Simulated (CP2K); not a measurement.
# PM6 run of CH2BFO2 (SMILES FB1OCO1)

Aim: the vertical singlet–triplet gap of CH2BFO2 at PM6, from 2 runs. 

The calculation is run with CP2K 2026.2.

1 further run of the same task is left out (set aside as unsound or not needed).

## 1. The molecule

CH2BFO2 has 7 atoms, charge 0, and is taken as a singlet. SMILES: `FB1OCO1`. Geometry: relaxed at GFN2-xTB.

Bond lengths: F1–B2 1.308 Å, B2–O3 1.376 Å, O3–C4 1.414 Å, B2–O5 1.376 Å, C4–O5 1.415 Å, C4–H6 1.091 Å, C4–H7 1.092 Å. Some angles: F1–B2–O3 131.2°, F1–B2–O5 131.2°, O3–B2–O5 97.6°, B2–O3–C4 84.2°, O3–C4–O5 94.1°, B2–O5–C4 84.2°, O3–C4–H6 112.4°, O3–C4–H7 112.4°, O5–C4–H6 112.4°, O5–C4–H7 112.4°.

## 2. Energy and forces at PM6

molecule.inp

```
&GLOBAL
 PROJECT_NAME molecule
 RUN_TYPE ENERGY_FORCE
 PRINT_LEVEL MEDIUM
&END GLOBAL

&FORCE_EVAL
 METHOD QS
 &DFT
  CHARGE 0
  MULTIPLICITY 1
  &QS
   METHOD PM6
   EPS_DEFAULT 1.0E-10
   &SE
    &COULOMB
     CUTOFF [angstrom] 50
     RC_RANGE [angstrom] 0
    &END COULOMB
    &EXCHANGE
     CUTOFF [angstrom] 50
     RC_RANGE [angstrom] 0
    &END EXCHANGE
   &END SE
  &END QS
  ! isolated system
  &POISSON
   PERIODIC NONE
   POISSON_SOLVER ANALYTIC
  &END POISSON
  &SCF
   SCF_GUESS ATOMIC
   EPS_SCF 1.0E-06
   MAX_SCF 150
   ADDED_MOS 8
   &DIAGONALIZATION
    ALGORITHM STANDARD
   &END DIAGONALIZATION
   &MIXING
    METHOD DIRECT_P_MIXING
    ALPHA 0.4
   &END MIXING
  &END SCF
  ! extra output
  &PRINT
   &MOMENTS
    PERIODIC F
    REFERENCE COM
    MAX_MOMENT 1
   &END MOMENTS
   &MO ON
    ENERGIES T
    OCCUPATION_NUMBERS T
    NDIGITS 6
    &EACH
     QS_SCF 0
    &END EACH
    ADD_LAST NUMERIC
   &END MO
   &HIRSHFELD OFF
   &END HIRSHFELD
  &END PRINT
 &END DFT
 &SUBSYS
  ! box in angstrom
  &CELL
   ABC [angstrom] 12.9 13.3 11.5
   PERIODIC NONE
  &END CELL
  &COORD
   F     -1.541470    -1.765680     0.234530
   B     -0.685550    -0.785860     0.104130
   O     -0.706620     0.336180    -0.691910
   C      0.538150     0.616600    -0.081900
   O      0.521870    -0.548740     0.719680
   H      0.512120     1.530670     0.513990
   H      1.361500     0.616830    -0.798520
  &END COORD
  &TOPOLOGY
   &CENTER_COORDINATES
   &END CENTER_COORDINATES
  &END TOPOLOGY
 &END SUBSYS
 &PRINT
  &FORCES ON
  &END FORCES
 &END PRINT
&END FORCE_EVAL
```

On the command line:

```console
OMP_NUM_THREADS=1 cp2k.psmp -i molecule.inp -o molecule.out
```

Output:

```text
CP2K| version string:                                       CP2K version 2026.2
[...]
 GLOBAL| Method name                                                        CP2K
[...]
 GLOBAL| Run type                                                   ENERGY_FORCE
[...]
                             - Atoms:                                          7
[...]
                             - Spherical basis functions:                     22
[...]
 Number of electrons:                                                         28
[...]
     1 P_Mix/Diag. 0.40E+00    0.0     0.61811171       -40.6234670799 -4.06E+01
[...]
    17 DIIS/Diag.  0.88E-07    0.0     0.00000024       -46.3671180415 -4.02E-12
  *** SCF run converged in    17 steps ***
  Core-core repulsion energy [eV]:                           1988.32096039223461
  Core Hamiltonian energy [eV]:                             -2111.93004628581321
  Two-electron integral energy [eV]:                        -2276.20872291149135
  Electronic energy [eV]:                                   -3250.03440774155888
  Total energy [eV]:                                        -1261.71344734932427
  Atomic reference energy [eV]:                              1253.44250524925246
  Heat of formation [kcal/mol]:                              -190.73247102527557
[...]
 SE_DIPOLE| Moment [Debye]         -1.43546362      -1.64487893       0.21821002
 SE_DIPOLE| Derivative [a.u.]       0.00000000       0.00000000       0.00000000
 ENERGY| Total FORCE_EVAL ( QS ) energy [hartree]            -46.367118041493072
 FORCES| Atomic forces [hartree/bohr]
 FORCES|   Atom     x               y               z               |f|
 FORCES|      1  8.00669158E-04  8.96212206E-04 -1.26126818E-04   1.20837717E-03
 FORCES|      2 -5.40091081E-02 -6.18497720E-02  8.21210887E-03   8.25216140E-02
 FORCES|      3 -4.09316659E-02  3.12618448E-02 -4.82979035E-02   7.06073062E-02
 FORCES|      4  4.65554738E-02  5.32749710E-02 -7.00448672E-03   7.10963959E-02
 FORCES|      5  4.28819809E-02 -2.89975652E-02  4.79031676E-02   7.05296855E-02
 FORCES|      6 -9.68710751E-04  6.33159444E-03  4.80463761E-03   8.00699889E-03
 FORCES|      7  5.67136082E-03 -9.17285331E-04 -5.49139708E-03   7.94740133E-03
 FORCES| Sum    -3.05311332E-16 -7.77156117E-16 -1.59594560E-16
 FORCES| Total atomic force                                       8.50092385E-16
[...]
```

Run time: 1.4 s. Hardware: 1 thread of Intel Xeon Platinum 8375C at 2.90GHz (Ice Lake), shared host; peak memory 0.18 GiB.

## 3. The triplet

qs.inp

```
&GLOBAL
    PROJECT qs
    RUN_TYPE ENERGY_FORCE
    PRINT_LEVEL MEDIUM
&END
&FORCE_EVAL
    METHOD Quickstep
    &DFT
        MULTIPLICITY 3
        UKS T
        &QS
            METHOD PM6
            EPS_DEFAULT 1.0E-10
            &SE
                &COULOMB
                    CUTOFF [angstrom] 50
                    RC_RANGE [angstrom] 0
                &END
                &EXCHANGE
                    CUTOFF [angstrom] 50
                    RC_RANGE [angstrom] 0
                &END
            &END
        &END
        &POISSON
            PERIODIC NONE
            POISSON_SOLVER ANALYTIC
        &END
        &SCF
            SCF_GUESS ATOMIC
            EPS_SCF 1.0E-06
            MAX_SCF 50
            &OT
                MINIMIZER DIIS
                PRECONDITIONER FULL_ALL
            &END
            &OUTER_SCF
                EPS_SCF 1.0E-06
                MAX_SCF 10
            &END
        &END
        &PRINT
            &MOMENTS
                PERIODIC F
                REFERENCE COM
                MAX_MOMENT 1
            &END
            &MO_CUBES
                NLUMO 1
                NHOMO -1
                WRITE_CUBE F
            &END
            &HIRSHFELD OFF
            &END
        &END
    &END
    &SUBSYS
        &CELL
            ABC 12.9 13.3 11.5
            PERIODIC NONE
        &END
        &COORD
            F     -1.541470    -1.765680     0.234530
            B     -0.685550    -0.785860     0.104130
            O     -0.706620     0.336180    -0.691910
            C      0.538150     0.616600    -0.081900
            O      0.521870    -0.548740     0.719680
            H      0.512120     1.530670     0.513990
            H      1.361500     0.616830    -0.798520
        &END
        &TOPOLOGY
            &CENTER_COORDINATES
            &END
        &END
    &END
    &PRINT
        &FORCES ON
        &END
    &END
&END
```

On the command line:

```console
OMP_NUM_THREADS=1 cp2k.psmp -i qs.inp -o qs.out
```

Output:

```text
CP2K| version string:                                       CP2K version 2026.2
[...]
 GLOBAL| Method name                                                        CP2K
[...]
 GLOBAL| Run type                                                   ENERGY_FORCE
[...]
                             - Atoms:                                          7
[...]
                             - Spherical basis functions:                     22
[...]
 Number of electrons:                                                         15
[...]
     1 OT DIIS     0.15E+00    0.0     0.18102817       -41.7018357268 -4.17E+01
[...]
    14 OT DIIS     0.15E+00    0.0     0.00000094       -46.1928818799 -1.55E-10
  *** SCF run converged in    14 steps ***
  Core-core repulsion energy [eV]:                           1988.32096039223461
  Core Hamiltonian energy [eV]:                             -2094.94523612389776
  Two-electron integral energy [eV]:                        -2300.69592908497816
  Electronic energy [eV]:                                   -3245.29320066638684
  Total energy [eV]:                                        -1256.97224027415200
  Atomic reference energy [eV]:                              1253.44250524925246
  Heat of formation [kcal/mol]:                               -81.39762982474741
[...]
 SE_DIPOLE| Moment [Debye]         -1.40992583      -0.25329013      -0.73557829
 SE_DIPOLE| Derivative [a.u.]       0.00000000       0.00000000       0.00000000
 *** WARNING in qs_scf_post_se.F:140 :: Printing of MO cube files not ***
 *** implemented for Semi-Empirical method.                           ***
 ENERGY| Total FORCE_EVAL ( QS ) energy [hartree]            -46.192881880340579
 FORCES| Atomic forces [hartree/bohr]
 FORCES|   Atom     x               y               z               |f|
 FORCES|      1 -2.84650174E-04  5.96914125E-04 -6.14483685E-04   9.02730520E-04
 FORCES|      2 -1.07393723E-01 -5.17195881E-02 -3.33809917E-02   1.23784563E-01
 FORCES|      3 -5.67093447E-02  7.28659339E-03 -4.17951929E-02   7.08228944E-02
 FORCES|      4  5.78956870E-02  9.53175763E-02 -2.90091082E-02   1.15234020E-01
 FORCES|      5  9.75552412E-02 -6.06834078E-02  1.05366069E-01   1.55889414E-01
 FORCES|      6  4.06636571E-03  5.07816695E-03  3.69786623E-04   6.51612245E-03
 FORCES|      7  4.87042401E-03  4.12374516E-03 -9.36078729E-04   6.45000369E-03
 FORCES| Sum     1.11022302E-16 -2.77555756E-16 -1.24900090E-16
 FORCES| Total atomic force                                       3.23980218E-16
[...]
```

It took 2.4 s on 1 thread of Intel Xeon Platinum 8375C at 2.90GHz (Ice Lake), shared host; peak memory 0.19 GiB.

## 4. Summary of results

At PM6:

```
                                          quantity            value
                             singlet: total energy     -46.36712 Eh
                            singlet: dipole moment           2.19 D
                              singlet: HOMO energy        -12.11 eV
                              singlet: LUMO energy          0.98 eV
                            singlet: HOMO–LUMO gap         13.09 eV
singlet: heat of formation at this unrelaxed shape  -190.7 kcal/mol
                 singlet: largest force on an atom       4.243 eV/Å
                             triplet: total energy     -46.19288 Eh
                            triplet: dipole moment           1.61 D
triplet: heat of formation at this unrelaxed shape   -81.4 kcal/mol
                 triplet: largest force on an atom       8.016 eV/Å
  vertical energy of the triplet above the singlet         4.741 eV
```

What this shows: At this shape the triplet lies 4.74 eV (457 kJ/mol) above the singlet. The largest force (singlet) is 4.24 eV/Å: the shape isn't a stationary point for this species at this level.
